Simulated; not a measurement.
# TaGa3: what a guessed cell relaxes into, part 2 of 3

Aim: relax a trial structure of TaGa3 and see where it ends.

DFT PBE, scalar-relativistic, plane waves, PAW. Earlier steps stand in the parts before.

### 3 Rough relaxation on the coarse mesh

The input, input.yaml:

```yaml
crystal:
  lattice:
    - [5.17350578, 0.0, 0.0]
    - [-2.58675289, 4.48038743, 0.0]
    - [0.0, 0.0, 3.30562662]
  atoms:
    - { symbol: Ta, position: [0.66666667, 0.33333333, 0.5] }
    - { symbol: Ga, position: [0.45341219, 0.54658781, 0.5] }
    - { symbol: Ga, position: [0.45341219, 0.90682439, 0.5] }
    - { symbol: Ga, position: [0.09317561, 0.54658781, 0.5] }
basis:
  ecutwfc: 420
kpoints:
  mp_grid: { grid: [6, 6, 6] }
hamiltonian:
  xc: pbe
scf:
  occupations: { method: gaussian, width: 0.1 }
  lower_state_search: "off"
output:
  forces: true
  stress: true
  eigenvalues: true
relax:
  adjacent_minimum: "off"
  f_tol: 0.04
  max_steps: 70
  cell: { stress_tol: 0.4 }
```

Started as:

```
$ dft run input.yaml --threads 1 --pin off --max-ram 2560MiB --backend cpu --events-out ev --progress --plain --runs-dir out
```

Log:

```text
Warning: RAYON_NUM_THREADS=1 ignored (pool sized by the plan → 1); use --threads N
Engine: dft, aarch64-unknown-linux-gnu
Pseudopotentials: kind: paw
Pseudopotential: Ta, paw, valence charge 13, recommended cutoff 420 eV (normal), Ta.paw
Pseudopotential: Ga, paw, valence charge 13, recommended cutoff 420 eV (normal), Ga.paw
Functional definition: PBE
  parameter kappa = 0.804
  parameter beta = 0.06672455060314922
  exchange = pbe_x(kappa = kappa, mu = beta*pi^2/3)
  correlation = pbe_c(beta = beta)
Crystal: 4 atoms, lattice volume = 76.622 Å³
Basis set: ecut = 420 eV, 1493 PW (Γ), exchange–correlation on 72×72×48 points (8 copies of the dense FFT grid, shifted against one another)
Bands: 32, of which v1, the nominal top of the filled ones, is band 26 counted from 1 (25 counted from 0)
Symmetry: 12 space group operations
Space group: P-6m2 (ITA 187), of the structure as read, at distance tolerance 4.2e-5 Å
k-points: 28 of 216 (time reversal used)
Non-local potential: Ta, projectors of the file, l = 0: 3, l = 1: 2, l = 2: 2, l = 3: 1
Non-local potential: Ga, projectors of the file, l = 0: 2, l = 1: 2, l = 2: 3, l = 3: 1
PAW form: soft (Blöchl's): semilocal exchange-correlation on the pseudo side does not see the compensation charge
PAW one-centre angular grid: Ta, 590 points (default); XC on 64 Gauss nodes
PAW one-centre angular grid: Ga, 590 points (default); XC on 64 Gauss nodes
Initial density: superposition of atomic densities (neutral atoms: chi_scale 0, normalization atom), corrected by the library's trained network
Initial wavefunctions: pseudopotential atomic-orbital guess
Functional: x = pbe(κ = 0.804, μ = 0.2195149727645171), c = pbe(β = 0.06672455060314922)
SCF iter   1: F=—  HF=-21256.619192 eV  |F-HF|=—  |Δ(HF+E_count)|=         —  Δρ=1.18e-2  dr2=1.42e-1  ethr=1.77e-3  ⟨swp⟩=6.0  Hψ=4256  notcnv=0
preconditioner: auto → LDOS  [metal: Δε(μ)=0.072 eV  Ē_g=15.631 eV  σ=0.100 eV  W_gap=0.37  n_scr=26 (ndim 8)  ℏωp=28.1 eV  f_vac=0.126  D(μ)=2.54/eV (n_scr^D=26)  β→1.0]
SCF iter   2: F=—  HF=-21256.596423 eV  |F-HF|=—  |Δ(HF+E_count)|=   2.28e-2  Δρ=4.04e-3  dr2=1.03e-2  ethr=2.73e-4  ⟨swp⟩=2.0  Hψ=1413  notcnv=0  defer=34
SCF iter   3: F=—  HF=-21256.600486 eV  |F-HF|=—  |Δ(HF+E_count)|=   4.06e-3  Δρ=1.78e-3  dr2=3.40e-3  ethr=1.98e-5  ⟨swp⟩=2.0  Hψ=1595  notcnv=0  defer=34
SCF iter   4: F=—  HF=-21256.599643 eV  |F-HF|=—  |Δ(HF+E_count)|=   8.44e-4  Δρ=8.40e-4  dr2=9.53e-4  ethr=6.54e-6  ⟨swp⟩=2.0  Hψ=1581  notcnv=0  defer=34
SCF iter   5: F=—  HF=-21256.599531 eV  |F-HF|=—  |Δ(HF+E_count)|=   1.12e-4  Δρ=2.94e-4  dr2=3.38e-5  ethr=1.83e-6  ⟨swp⟩=2.0  Hψ=1461  notcnv=0  defer=34
SCF iter   6: F=—  HF=-21256.599536 eV  |F-HF|=—  |Δ(HF+E_count)|=   5.48e-6  Δρ=1.38e-4  dr2=8.58e-6  ethr=6.50e-8  ⟨swp⟩=2.0  Hψ=1480  notcnv=0  defer=34
SCF iter   7: F=—  HF=-21256.599539 eV  |F-HF|=—  |Δ(HF+E_count)|=   2.57e-6  Δρ=5.34e-5  dr2=1.37e-6  ethr=1.65e-8  ⟨swp⟩=2.0  Hψ=1478  notcnv=0  defer=34
SCF iter   8: F=—  HF=-21256.599539 eV  |F-HF|=—  |Δ(HF+E_count)|=   4.64e-7  Δρ=1.76e-5  dr2=1.08e-7  ethr=2.63e-9  ⟨swp⟩=2.0  Hψ=1477  notcnv=0  defer=34
SCF iter   9: F=-21256.599540 eV  HF=-21256.599540 eV  |F-HF|=2.78e-9  |Δ(HF+E_count)|=   1.73e-7  Δρ=2.56e-6  dr2=2.41e-9  ethr=1.92e-10  ⟨swp⟩=9.4  Hψ=3861  notcnv=0
SCF 1 converged in 9 iterations: F = -21256.599540 eV  dr2 = 2.41e-9
relax step   1: F+E_penalty+E_count = -21256.59953962 eV  Δ(F+E_penalty+E_count) = +0.000e0 eV  max|allowed force component| = 3.616e0 eV/Å  Δτ_max = 0.0000 Å  P = +115.039 GPa  Ω = 76.622 Å³  (9 SCF iters, dr2 threshold 1.00e-7 eV, accepted)
Crystal: 4 atoms, lattice volume = 83.862 Å³
Basis set: ecut = 420 eV, 1661 PW (Γ), exchange–correlation on 72×72×48 points (8 copies of the dense FFT grid, shifted against one another)
Initial density: handed on by an earlier stage of this run
Initial wavefunctions: those handed on with the density
iter 1 solved again at ethr=1.50e-3 eV; its pass at ethr=3.10e-3 eV (dr2=7.77e-1 eV) is discarded
SCF iter   1: F=—  HF=-21263.960394 eV  |F-HF|=—  |Δ(HF+E_count)|=         —  Δρ=1.83e-2  dr2=7.76e-1  ethr=1.50e-3  ⟨swp⟩=1.0  Hψ=5862  notcnv=0
preconditioner: auto → LDOS  [metal: Δε(μ)=0.033 eV  Ē_g=15.355 eV  σ=0.100 eV  W_gap=0.18  n_scr=26 (ndim 8)  ℏωp=26.9 eV  f_vac=0.149  D(μ)=3.93/eV (n_scr^D=32)  β→1.0]
SCF iter   2: F=—  HF=-21263.848273 eV  |F-HF|=—  |Δ(HF+E_count)|=   1.12e-1  Δρ=1.03e-2  dr2=9.49e-2  ethr=1.49e-3  ⟨swp⟩=3.1  Hψ=1347  notcnv=0
SCF iter   3: F=—  HF=-21263.842810 eV  |F-HF|=—  |Δ(HF+E_count)|=   5.46e-3  Δρ=4.36e-3  dr2=4.73e-2  ethr=1.82e-4  ⟨swp⟩=3.5  Hψ=1938  notcnv=0  defer=25
SCF iter   4: F=—  HF=-21263.837000 eV  |F-HF|=—  |Δ(HF+E_count)|=   5.81e-3  Δρ=1.70e-3  dr2=6.98e-3  ethr=9.09e-5  ⟨swp⟩=2.2  Hψ=1249  notcnv=0  defer=25
SCF iter   5: F=—  HF=-21263.835956 eV  |F-HF|=—  |Δ(HF+E_count)|=   1.04e-3  Δρ=1.00e-3  dr2=1.06e-3  ethr=1.34e-5  ⟨swp⟩=2.0  Hψ=1481  notcnv=0  defer=25
SCF iter   6: F=—  HF=-21263.835640 eV  |F-HF|=—  |Δ(HF+E_count)|=   3.16e-4  Δρ=2.34e-4  dr2=5.96e-5  ethr=2.04e-6  ⟨swp⟩=2.0  Hψ=1477  notcnv=0  defer=25
SCF iter   7: F=—  HF=-21263.835642 eV  |F-HF|=—  |Δ(HF+E_count)|=   2.73e-6  Δρ=6.54e-5  dr2=2.80e-6  ethr=1.15e-7  ⟨swp⟩=3.0  Hψ=1579  notcnv=0  defer=25
SCF iter   8: F=-21263.835643 eV  HF=-21263.835643 eV  |F-HF|=3.86e-9  |Δ(HF+E_count)|=   8.48e-7  Δρ=2.33e-5  dr2=3.71e-7  ethr=7.69e-10  ⟨swp⟩=10.0  Hψ=4895  notcnv=0
SCF 2 converged in 8 iterations: F = -21263.835643 eV  dr2 = 3.71e-7
relax step   2: F+E_penalty+E_count = -21263.83564331 eV  Δ(F+E_penalty+E_count) = -7.236e0 eV  max|allowed force component| = 1.619e0 eV/Å  Δτ_max = 0.0041 Å  P = +76.409 GPa  Ω = 83.862 Å³  energy of the carried Pulay correction = -5.593e-3 eV  (8 SCF iters, dr2 threshold 4.00e-7 eV, accepted)
Crystal: 4 atoms, lattice volume = 90.640 Å³
Basis set: ecut = 420 eV, 1775 PW (Γ), exchange–correlation on 72×72×48 points (8 copies of the dense FFT grid, shifted against one another)
iter 1 solved again at ethr=9.04e-4 eV; its pass at ethr=3.10e-3 eV (dr2=4.70e-1 eV) is discarded
SCF iter   1: F=—  HF=-21269.102680 eV  |F-HF|=—  |Δ(HF+E_count)|=         —  Δρ=1.42e-2  dr2=4.68e-1  ethr=9.04e-4  ⟨swp⟩=1.1  Hψ=5920  notcnv=0
preconditioner: auto → LDOS  [insulator: Δε(μ)=0.136 eV  Ē_g=14.766 eV  σ=0.100 eV  W_gap=0.57  n_scr=26 (ndim 8)  ℏωp=25.9 eV  f_vac=0.160  D(μ)=2.45/eV (n_scr^D=8)  ε∞_Penn≈4.1  β→1.0]
SCF iter   2: F=—  HF=-21269.059260 eV  |F-HF|=—  |Δ(HF+E_count)|=   4.34e-2  Δρ=1.16e-2  dr2=2.58e-1  ethr=9.00e-4  ⟨swp⟩=4.3  Hψ=1896  notcnv=0  defer=2
SCF iter   3: F=—  HF=-21269.019293 eV  |F-HF|=—  |Δ(HF+E_count)|=   4.00e-2  Δρ=2.96e-3  dr2=2.32e-2  ethr=4.96e-4  ⟨swp⟩=3.7  Hψ=1869  notcnv=0  defer=29
SCF iter   4: F=—  HF=-21269.016235 eV  |F-HF|=—  |Δ(HF+E_count)|=   3.06e-3  Δρ=1.12e-3  dr2=1.83e-3  ethr=4.47e-5  ⟨swp⟩=2.6  Hψ=1518  notcnv=0  defer=29
SCF iter   5: F=—  HF=-21269.016072 eV  |F-HF|=—  |Δ(HF+E_count)|=   1.63e-4  Δρ=5.44e-4  dr2=2.13e-4  ethr=3.52e-6  ⟨swp⟩=2.0  Hψ=1502  notcnv=0  defer=29
SCF iter   6: F=—  HF=-21269.016007 eV  |F-HF|=—  |Δ(HF+E_count)|=   6.57e-5  Δρ=1.08e-4  dr2=6.42e-6  ethr=4.10e-7  ⟨swp⟩=2.0  Hψ=1543  notcnv=0  defer=29
SCF iter   7: F=—  HF=-21269.016015 eV  |F-HF|=—  |Δ(HF+E_count)|=   8.17e-6  Δρ=3.45e-5  dr2=9.96e-7  ethr=1.23e-8  ⟨swp⟩=2.0  Hψ=1327  notcnv=0  defer=29
SCF iter   8: F=-21269.016015 eV  HF=-21269.016015 eV  |F-HF|=1.65e-8  |Δ(HF+E_count)|=   6.20e-7  Δρ=6.18e-6  dr2=3.30e-8  ethr=7.69e-10  ⟨swp⟩=10.6  Hψ=4809  notcnv=0
SCF 3 converged in 8 iterations: F = -21269.016015 eV  dr2 = 3.30e-8
relax step   3: F+E_penalty+E_count = -21269.01601544 eV  Δ(F+E_penalty+E_count) = -5.180e0 eV  max|allowed force component| = 7.325e-1 eV/Å  Δτ_max = 0.0025 Å  P = +50.108 GPa  Ω = 90.640 Å³  energy of the carried Pulay correction = -1.039e-2 eV  (8 SCF iters, dr2 threshold 4.00e-7 eV, accepted)
[... from here on, the SCF cycles and remarks between the steps are left out ...]
relax step   4: F+E_penalty+E_count = -21272.72083857 eV  Δ(F+E_penalty+E_count) = -3.705e0 eV  max|allowed force component| = 3.674e-1 eV/Å  Δτ_max = 0.0017 Å  P = +31.212 GPa  Ω = 96.739 Å³  energy of the carried Pulay correction = -1.439e-2 eV  (7 SCF iters, dr2 threshold 4.00e-7 eV, accepted)
relax step   5: F+E_penalty+E_count = -21275.24194439 eV  Δ(F+E_penalty+E_count) = -2.521e0 eV  max|allowed force component| = 2.061e-1 eV/Å  Δτ_max = 0.0019 Å  P = +17.348 GPa  Ω = 101.469 Å³  energy of the carried Pulay correction = -1.731e-2 eV  (8 SCF iters, dr2 threshold 4.00e-7 eV, accepted)
relax step   6: F+E_penalty+E_count = -21276.72638809 eV  Δ(F+E_penalty+E_count) = -1.484e0 eV  max|allowed force component| = 1.079e-1 eV/Å  Δτ_max = 0.0024 Å  P = +7.947 GPa  Ω = 103.407 Å³  energy of the carried Pulay correction = -1.846e-2 eV  (7 SCF iters, dr2 threshold 4.00e-7 eV, accepted)
relax step   7: F+E_penalty+E_count = -21277.16274102 eV  Δ(F+E_penalty+E_count) = -4.364e-1 eV  max|allowed force component| = 3.920e-2 eV/Å  Δτ_max = 0.0022 Å  P = +2.830 GPa  Ω = 103.113 Å³  energy of the carried Pulay correction = -1.829e-2 eV  (7 SCF iters, dr2 threshold 4.00e-7 eV, accepted)
relax step   8: F+E_penalty+E_count = -21277.09153907 eV  Δ(F+E_penalty+E_count) = +7.120e-2 eV  max|allowed force component| = 1.785e-1 eV/Å  Δτ_max = 0.0018 Å  P = -5.367 GPa  Ω = 110.826 Å³  energy of the carried Pulay correction = -2.266e-2 eV  (7 SCF iters, dr2 threshold 4.00e-7 eV, rejected (line search))
relax step   9: F+E_penalty+E_count = -21277.18143392 eV  Δ(F+E_penalty+E_count) = -1.869e-2 eV  max|allowed force component| = 4.703e-2 eV/Å  Δτ_max = 0.0004 Å  P = -0.014 GPa  Ω = 105.546 Å³  energy of the carried Pulay correction = -1.971e-2 eV  (8 SCF iters, accepted)
relax step  10: F+E_penalty+E_count = -21277.18156056 eV  Δ(F+E_penalty+E_count) = -1.266e-4 eV  max|allowed force component| = 2.472e-2 eV/Å  Δτ_max = 0.0006 Å  P = -0.004 GPa  Ω = 105.503 Å³  energy of the carried Pulay correction = -1.968e-2 eV  (4 SCF iters, dr2 threshold 1.38e-7 eV, accepted)
relax step  11: F+E_penalty+E_count = -21277.90358837 eV  Δ(F+E_penalty+E_count) = -7.220e-1 eV  max|allowed force component| = 3.229e-2 eV/Å  Δτ_max = 0.0000 Å  P = +8.324 GPa  Ω = 105.503 Å³  stress off target by 1.20e1 GPa  SCF on the basis re-selected at this cell (its energy is not comparable with the rows above)  (9 SCF iters)
relax step  12: F+E_penalty+E_count = -21278.23359874 eV  Δ(F+E_penalty+E_count) = -3.300e-1 eV  max|allowed force component| = 2.109e-2 eV/Å  Δτ_max = 0.0033 Å  P = +3.628 GPa  Ω = 111.978 Å³  energy of the carried Pulay correction = -1.724e-3 eV  (7 SCF iters, dr2 threshold 4.00e-7 eV, accepted)
relax step  13: F+E_penalty+E_count = -21278.35559814 eV  Δ(F+E_penalty+E_count) = -1.220e-1 eV  max|allowed force component| = 3.300e-2 eV/Å  Δτ_max = 0.0058 Å  P = -0.558 GPa  Ω = 120.348 Å³  energy of the carried Pulay correction = -5.209e-3 eV  (7 SCF iters, dr2 threshold 4.00e-7 eV, accepted)
relax step  14: F+E_penalty+E_count = -21278.36018471 eV  Δ(F+E_penalty+E_count) = -4.587e-3 eV  max|allowed force component| = 3.933e-3 eV/Å  Δτ_max = 0.0017 Å  P = +0.021 GPa  Ω = 118.912 Å³  energy of the carried Pulay correction = -4.521e-3 eV  (6 SCF iters, dr2 threshold 4.00e-7 eV, accepted)
Basis set: ecut = 420 eV, 2331 PW (Γ), exchange–correlation on 96×96×40 points (8 copies of the dense FFT grid, shifted against one another)
iter 1 solved again at ethr=2.59e-7 eV; its pass at ethr=3.10e-3 eV (dr2=1.35e-4 eV) is discarded
SCF iter   1: F=—  HF=-21278.337144 eV  |F-HF|=—  |Δ(HF+E_count)|=         —  Δρ=1.22e-3  dr2=1.28e-4  ethr=2.59e-7  ⟨swp⟩=3.1  Hψ=5998  notcnv=0
preconditioner: auto → LDOS  [metal: Δε(μ)=0.059 eV  Ē_g=13.295 eV  σ=0.100 eV  W_gap=0.32  n_scr=20 (ndim 8)  ℏωp=22.6 eV  f_vac=0.228  D(μ)=3.27/eV (n_scr^D=18)  β→1.0]
SCF iter   2: F=—  HF=-21278.363609 eV  |F-HF|=—  |Δ(HF+E_count)|=   2.65e-2  Δρ=9.19e-5  dr2=4.90e-5  ethr=2.46e-7  ⟨swp⟩=3.6  Hψ=1358  notcnv=0
SCF iter   3: F=—  HF=-21278.363435 eV  |F-HF|=—  |Δ(HF+E_count)|=   1.74e-4  Δρ=7.96e-5  dr2=1.36e-5  ethr=9.42e-8  ⟨swp⟩=2.0  Hψ=1046  notcnv=0
SCF iter   4: F=—  HF=-21278.363698 eV  |F-HF|=—  |Δ(HF+E_count)|=   2.62e-4  Δρ=1.66e-5  dr2=6.23e-7  ethr=2.62e-8  ⟨swp⟩=2.5  Hψ=1120  notcnv=0
SCF iter   5: F=—  HF=-21278.363699 eV  |F-HF|=—  |Δ(HF+E_count)|=   1.51e-6  Δρ=6.74e-6  dr2=6.77e-8  ethr=1.20e-9  ⟨swp⟩=2.4  Hψ=1532  notcnv=0
SCF iter   6: F=—  HF=-21278.363699 eV  |F-HF|=—  |Δ(HF+E_count)|=   1.69e-7  Δρ=2.11e-6  dr2=7.67e-9  ethr=1.30e-10  ⟨swp⟩=2.5  Hψ=1542  notcnv=0
SCF iter   7: F=—  HF=-21278.363699 eV  |F-HF|=—  |Δ(HF+E_count)|=   1.90e-8  Δρ=8.95e-7  dr2=3.90e-9  ethr=4.92e-12  ⟨swp⟩=6.0  Hψ=3704  notcnv=0
SCF iter   8: F=-21278.363699 eV  HF=-21278.363699 eV  |F-HF|=5.09e-11  |Δ(HF+E_count)|=   5.40e-9  Δρ=1.46e-7  dr2=4.78e-11  ethr=4.92e-12  ⟨swp⟩=4.7  Hψ=2758  notcnv=0
SCF 15 converged in 8 iterations: F = -21278.363699 eV  dr2 = 4.78e-11
relax step  15: F+E_penalty+E_count = -21278.36369929 eV  Δ(F+E_penalty+E_count) = -3.515e-3 eV  max|allowed force component| = 4.300e-3 eV/Å  Δτ_max = 0.0000 Å  P = +0.001 GPa  Ω = 118.912 Å³  stress off target by 2.72e-1 GPa  SCF on the basis re-selected at this cell (its energy is not comparable with the rows above)  (8 SCF iters)
basis re-selected at this cell: Δ(F+E_penalty+E_count) = -3.515e-3 eV, ΔP = -0.020 GPa vs the last step (what re-selecting the basis moved, of the pressure what is left beyond the Pulay correction that the steps carried, after the strain that the cell walked since its last selection, with what the two solves' SCF thresholds leave and, on support functions, any second-order correction that the steps lacked; it is no measure of the basis error at this ecutwfc). The dense FFT grid was sized anew with the basis: this SCF ran on 48×48×20 points, the steps before it on 45×45×20, so part of this shift can come from that change (see relax.cell in the input reference). This SCF's stress stands 2.72e-1 GPa from its target on what of the cell is left free (relax.cell.stress_tol is 4.00e-1 GPa) and its largest allowed force component is 4.30e-3 eV/Å (relax.f_tol is 4.00e-2 eV/Å): within both
SCF converged after 8 iterations
Free energy (F): -21278.363699 eV
Harris-Foulkes:  -21278.363699 eV  (|F-HF|=5.09e-11)
Internal energy: -21278.347250 eV  (E = F + TS)
E sigma→0 (E₀):  -21278.355474 eV
Entropy (-TS):   -0.016450 eV (-4.112 meV/atom)
Fermi energy:    5.817820 eV
--- Per-component energies (eV) ---
  E_band       = -528.589358
  E_kinetic    = 708.032118
  E_local      = -9129.718187  (includes V_loc(G=0)·N_el)
  E_nonlocal   = 1279.603251
  E_hartree    = 4156.478353
  E_xc         = -424.231316
  E_vxc        = -375.190331  (∫ρ·V_xc dr)
  E_paw        = -14350.074970  (= ΣΔE_a)
  E_vpaw       = -1324.272516  (= ΣTr[D̂ρ^β])
  E_aug_tail   = -0.000193  (compensation charges beyond the density's cutoff)
  E_ewald      = -3518.436307
  E_smearing   = -0.016450  (= −TS)
  E_closure    = 0.000000  (closes the sum)
  Σ components = -21278.363699   (vs F -21278.363699, Δ=0.00e0)
--- Forces (eV/Å), atoms counted from 1 ---
  atom   1  Ta     0.00000000    -0.00000000    -0.00000000
  atom   2  Ga    -0.00372421     0.00215017    -0.00000000
  atom   3  Ga     0.00000000    -0.00430034    -0.00000000
  atom   4  Ga     0.00372421     0.00215017    -0.00000000
  max |Σ_I F_I| component: 1.76e-16 eV/Å
--- Stress (GPa, compression-positive) ---
        0.137293       0.000000      -0.000000
        0.000000       0.137293      -0.000000
       -0.000000      -0.000000      -0.272372
  P = ⅓ Tr σ = 0.0007 GPa (0.007 kbar)
--- Band table (eV; the first three rows and the last of 28) ---
  k-point 0: bands = ["-61.9614", "-28.5971", "-28.5971", "-27.7740", "-9.2551", "-9.1508", "-9.1508", "-9.0893", "-9.0104", "-9.0104", "-8.8869", "-8.8632", "-8.8632", "-8.8366", "-8.8366", "-8.8014", "-8.7574", "-8.7574", "-8.7229", "-3.7580", "-0.3605", "-0.3605", "1.0837", "3.8053", "4.3710", "4.3710", "6.2335", "6.2335", "9.3841", "9.7272", "9.7272", "10.0134"]
  k-point 1: bands = ["-61.9414", "-28.5659", "-28.5659", "-28.0644", "-9.1988", "-9.0905", "-9.0905", "-9.0496", "-8.9648", "-8.9648", "-8.9445", "-8.9102", "-8.9102", "-8.8382", "-8.8290", "-8.8290", "-8.7945", "-8.7945", "-8.7186", "-3.2077", "0.1263", "0.1263", "1.8705", "4.7444", "4.7444", "4.8755", "6.5237", "6.5237", "8.2118", "8.2118", "9.8663", "10.5633"]
  k-point 2: bands = ["-61.9013", "-28.6132", "-28.5029", "-28.5029", "-9.1374", "-9.0614", "-9.0429", "-9.0429", "-9.0028", "-9.0028", "-8.9199", "-8.9098", "-8.8705", "-8.8705", "-8.8445", "-8.8445", "-8.7675", "-8.7675", "-8.7110", "-1.5745", "1.5676", "1.5676", "3.4856", "4.9369", "4.9369", "5.5159", "7.1533", "7.1533", "7.3151", "7.3151", "8.0912", "9.6196"]
  k-point 27: bands = ["-61.8811", "-28.8734", "-28.4711", "-28.4711", "-9.1196", "-9.1019", "-9.0473", "-9.0466", "-9.0346", "-9.0295", "-8.9458", "-8.9076", "-8.9024", "-8.8475", "-8.8366", "-8.8297", "-8.7121", "-8.6903", "-8.6780", "0.5330", "2.3825", "2.5809", "3.5576", "3.7218", "4.8428", "5.2582", "5.7942", "6.3378", "7.2051", "7.4858", "8.7735", "10.6669"]
--- Relaxed structure (13 steps of the walk, 12 accepted, 2 SCFs on fresh bases) ---
  F+E_penalty+E_count = -21278.36369929 eV   max|allowed force component| = 4.300e-3 eV/Å   (the final SCF, on the basis selected at the relaxed cell)
  cell:  # Å, volume = 118.9119 Å³
    - [7.0691873218818335, 2.1046292965038093e-16, -6.2557020315862935e-34]
    - [-3.5345936609409168, 6.122095804860548, -2.2897458620665093e-34]
    - [-3.997099074906019e-34, -3.997099074906022e-34, 2.7476127987047696]
  atoms:
    - { symbol: Ta, position: [0.6666666666666667, 0.33333333333333337, 0.5] }
    - { symbol: Ga, position: [0.4563888790659202, 0.5436111209340798, 0.5] }
    - { symbol: Ga, position: [0.4563888790659201, 0.9127777581318401, 0.5] }
    - { symbol: Ga, position: [0.08722224186815958, 0.5436111209340798, 0.5] }
```

Run time: 2.1 min. Hardware: 1 thread of Arm Neoverse V2, shared host; peak memory 0.4 GiB.

Relaxation path:

```csv
step,energy from step 1 (eV/cell),largest force component (eV/Å),pressure (GPa),volume (Å³)
1,0.0000,3.6160,115.04,76.62
2,-7.2361,1.6188,76.41,83.86
3,-12.4165,0.7325,50.11,90.64
4,-16.1213,0.3674,31.21,96.74
5,-18.6424,0.2061,17.35,101.47
6,-20.1268,0.1079,7.95,103.41
7,-20.5632,0.0392,2.83,103.11
8,-20.4920,0.1785,-5.37,110.83
9,-20.5819,0.0470,-0.01,105.55
10,-20.5820,0.0247,0.00,105.50
11,-21.3040,0.0323,8.32,105.50
12,-21.6341,0.0211,3.63,111.98
13,-21.7561,0.0330,-0.56,120.35
14,-21.7606,0.0039,0.02,118.91
15,-21.7642,0.0043,0.00,118.91
```

Step 1 is the start. Steps 11, 15 each repeat the geometry before them on a plane-wave basis chosen anew, so the energy can jump there without any move. Step 8 was tried and not accepted.

|  | before | after | change |
| --- | --- | --- | --- |
| a (Å) | 5.174 | 7.069 | +36.6 % |
| b (Å) | 5.174 | 7.069 | +36.6 % |
| c (Å) | 3.306 | 2.748 | -16.9 % |
| volume (Å³/atom) | 19.16 | 29.73 | +55.2 % |
| shortest distance (Å) | 1.864 | 2.575 | +38.1 % |
| space group (0.01 Å) | P-6m2 | P-6m2 | same |

Forces and stress were held to the start's 12 operations: a distortion of lower symmetry was not tested.

[end of part 2 of 3]
